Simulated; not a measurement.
# Molecular dynamics of Cu$_{3}$Hg$_{2}$Ge$_{2}$S$_{8}$, charge -1

Input:

```yaml
crystal:
  lattice:
    - [5.597046, 0.0, 0.0]
    - [0.0, 5.597046, 0.0]
    - [0.0, 0.0, 10.753146]
  atoms:
    - { symbol: Cu, position: [-0.008775, 0.50984269, 0.24424479] }
    - { symbol: Ge, position: [0.04240133, -0.01532614, 0.51464227] }
    - { symbol: Hg, position: [-0.02617718, -0.00329732, -0.00709308] }
    - { symbol: S, position: [0.2469804, 0.26073255, 0.12956878] }
    - { symbol: S, position: [0.83870351, 0.2323162, 0.39891133] }
    - { symbol: S, position: [0.24713797, 0.27756015, 0.64239483] }
    - { symbol: S, position: [0.23940264, 0.74907621, 0.36393264] }
    - { symbol: Cu, position: [0.49663657, 0.00535236, 0.76066585] }
    - { symbol: Cu, position: [0.05193685, 0.48643637, 0.83347143] }
    - { symbol: Ge, position: [0.51987658, 0.53070964, 0.02720734] }
    - { symbol: Hg, position: [0.55266703, 0.52800155, 0.50978955] }
    - { symbol: S, position: [0.76008156, 0.82385636, 0.6315697] }
    - { symbol: S, position: [0.30075222, 0.78556165, 0.87663208] }
    - { symbol: S, position: [0.75234842, 0.73567075, 0.13653481] }
    - { symbol: S, position: [0.70293389, 0.34166157, 0.87148349] }
total_charge: -1
basis:
  ecutwfc: 420.0
kpoints:
  mp_grid: { grid: [2, 2, 1] }
hamiltonian:
  xc: pbesol
scf:
  occupations: { method: fermi_dirac, width: 0.05 }
  lower_state_search: "off"
md:
  timestep: 2
  n_steps: 100
  ensemble: nvt_nose_hoover
  temperature: 2400.0
  initial_velocities: maxwell_boltzmann
  seed: 53045
  nose_hoover: { tau: 100.0, chain_length: 5 }
```

Launched with:

```bash
$ dft run input.yaml --threads 1 --pin off --max-ram 3072MiB --backend cpu --events-out ev --progress --plain --runs-dir out
```

It goes on from the last frame of an earlier run, with new velocities.

Output, in part (step lines):

```
md step     0: t =     0.00 fs  T =  2400.0 K  F+E_penalty+E_count = -62683.04185161 eV  E_kin = 4.343136 eV  conserved = -62678.69871564 eV  (14 SCF iters)
md step     1: t =     2.00 fs  T =  2398.5 K  F+E_penalty+E_count = -62683.03939436 eV  E_kin = 4.340482 eV  conserved = -62678.69891236 eV  (11 SCF iters)
md step     2: t =     4.00 fs  T =  2382.0 K  F+E_penalty+E_count = -62683.00956601 eV  E_kin = 4.310536 eV  conserved = -62678.69903498 eV  (11 SCF iters)
md step     3: t =     6.00 fs  T =  2350.0 K  F+E_penalty+E_count = -62682.95160487 eV  E_kin = 4.252588 eV  conserved = -62678.69905562 eV  (10 SCF iters)
md step     4: t =     8.00 fs  T =  2303.0 K  F+E_penalty+E_count = -62682.86640186 eV  E_kin = 4.167587 eV  conserved = -62678.69895915 eV  (10 SCF iters)
md step     5: t =    10.00 fs  T =  2242.6 K  F+E_penalty+E_count = -62682.75672162 eV  E_kin = 4.058360 eV  conserved = -62678.69874433 eV  (6 SCF iters)
md step     6: t =    12.00 fs  T =  2171.5 K  F+E_penalty+E_count = -62682.62720407 eV  E_kin = 3.929607 eV  conserved = -62678.69842335 eV  (4 SCF iters)
md step     7: t =    14.00 fs  T =  2093.1 K  F+E_penalty+E_count = -62682.48415828 eV  E_kin = 3.787690 eV  conserved = -62678.69801771 eV  (4 SCF iters)
[... lines left out ...]
md step    99: t =   198.00 fs  T =  1450.2 K  F+E_penalty+E_count = -62678.75093006 eV  E_kin = 2.624269 eV  conserved = -62678.69322835 eV  (4 SCF iters)
md step   100: t =   200.00 fs  T =  1497.8 K  F+E_penalty+E_count = -62678.81871291 eV  E_kin = 2.710486 eV  conserved = -62678.69334595 eV  (9 SCF iters)
```

The steps, from the saved trajectory:

| time (fs) | T (K) | potential energy less start (eV) | conserved less start (meV/atom) |
| --- | --- | --- | --- |
| 0.0 | 2400 | 0.000 | 0.00 |
| 6.0 | 2350 | 0.090 | -0.02 |
| 12.0 | 2171 | 0.415 | 0.02 |
| 18.0 | 1932 | 0.853 | 0.11 |
| 24.0 | 1753 | 1.185 | 0.21 |
| 30.0 | 1755 | 1.197 | 0.23 |
| 36.0 | 1946 | 0.870 | 0.11 |
| 42.0 | 2195 | 0.447 | 0.01 |
| 48.0 | 2354 | 0.194 | -0.04 |
| 54.0 | 2340 | 0.257 | -0.01 |
| 60.0 | 2166 | 0.613 | 0.10 |
| 66.0 | 1933 | 1.075 | 0.20 |
| 72.0 | 1742 | 1.463 | 0.22 |
| 78.0 | 1613 | 1.741 | 0.19 |
| 84.0 | 1526 | 1.950 | 0.19 |
| 90.0 | 1476 | 2.100 | 0.21 |
| 96.0 | 1475 | 2.170 | 0.21 |
| 102.0 | 1525 | 2.160 | 0.17 |
| 108.0 | 1603 | 2.115 | 0.16 |
| 114.0 | 1718 | 2.022 | 0.21 |
| 120.0 | 1905 | 1.816 | 0.12 |
| 126.0 | 2085 | 1.647 | 0.05 |
| 132.0 | 2185 | 1.642 | 0.12 |
| 138.0 | 2238 | 1.725 | 0.10 |
| 144.0 | 2228 | 1.921 | 0.13 |
| 150.0 | 2165 | 2.204 | 0.20 |
| 156.0 | 2093 | 2.489 | 0.22 |
| 162.0 | 2017 | 2.763 | 0.24 |
| 168.0 | 1941 | 3.023 | 0.23 |
| 174.0 | 1840 | 3.308 | 0.19 |
| 180.0 | 1680 | 3.687 | 0.22 |
| 186.0 | 1495 | 4.093 | 0.33 |
| 192.0 | 1399 | 4.328 | 0.38 |
| 198.0 | 1450 | 4.291 | 0.37 |

All steps were run. The conserved energy stayed within 0.38 meV per atom of its start (net change 0.36 meV per atom), so the integration is sound. The mean temperature of the second half is 23 % below the set value. A run of 0.2 ps of so small a system gives no equilibrium averages. Limits of this set-up: coarse k mesh, charged cell in a uniform background, uncorrected.

Mean squared displacements from the first frame to the last, about the centre of mass: Cu 2.89 Å², Ge 0.09 Å², Hg 0.33 Å², S 0.30 Å².

Last frame:

```xyz
15
Lattice="5.5970 0.0000 0.0000 0.0000 5.5970 0.0000 0.0000 0.0000 10.7531" Properties=species:S:1:pos:R:3
Cu 0.604 2.827 4.230
Ge -0.010 0.040 5.694
Hg -0.067 -0.261 0.378
S 1.339 1.542 1.187
S 4.377 1.808 3.641
S 1.269 1.288 7.425
S 1.406 4.835 3.840
Cu 3.470 1.656 6.980
Cu 0.450 1.734 9.282
Ge 2.782 3.145 0.128
Hg 2.885 2.795 4.920
S 4.016 4.496 6.569
S 1.365 3.975 9.494
S 3.994 4.210 1.763
S 3.793 2.018 8.892
```

Time of the run: 10 min on 1 thread of Intel(R) Xeon(R) Platinum 8259CL CPU @ 2.50GHz (Skylake/Cascade Lake), with other jobs on the host, peak memory 0.88 GiB.
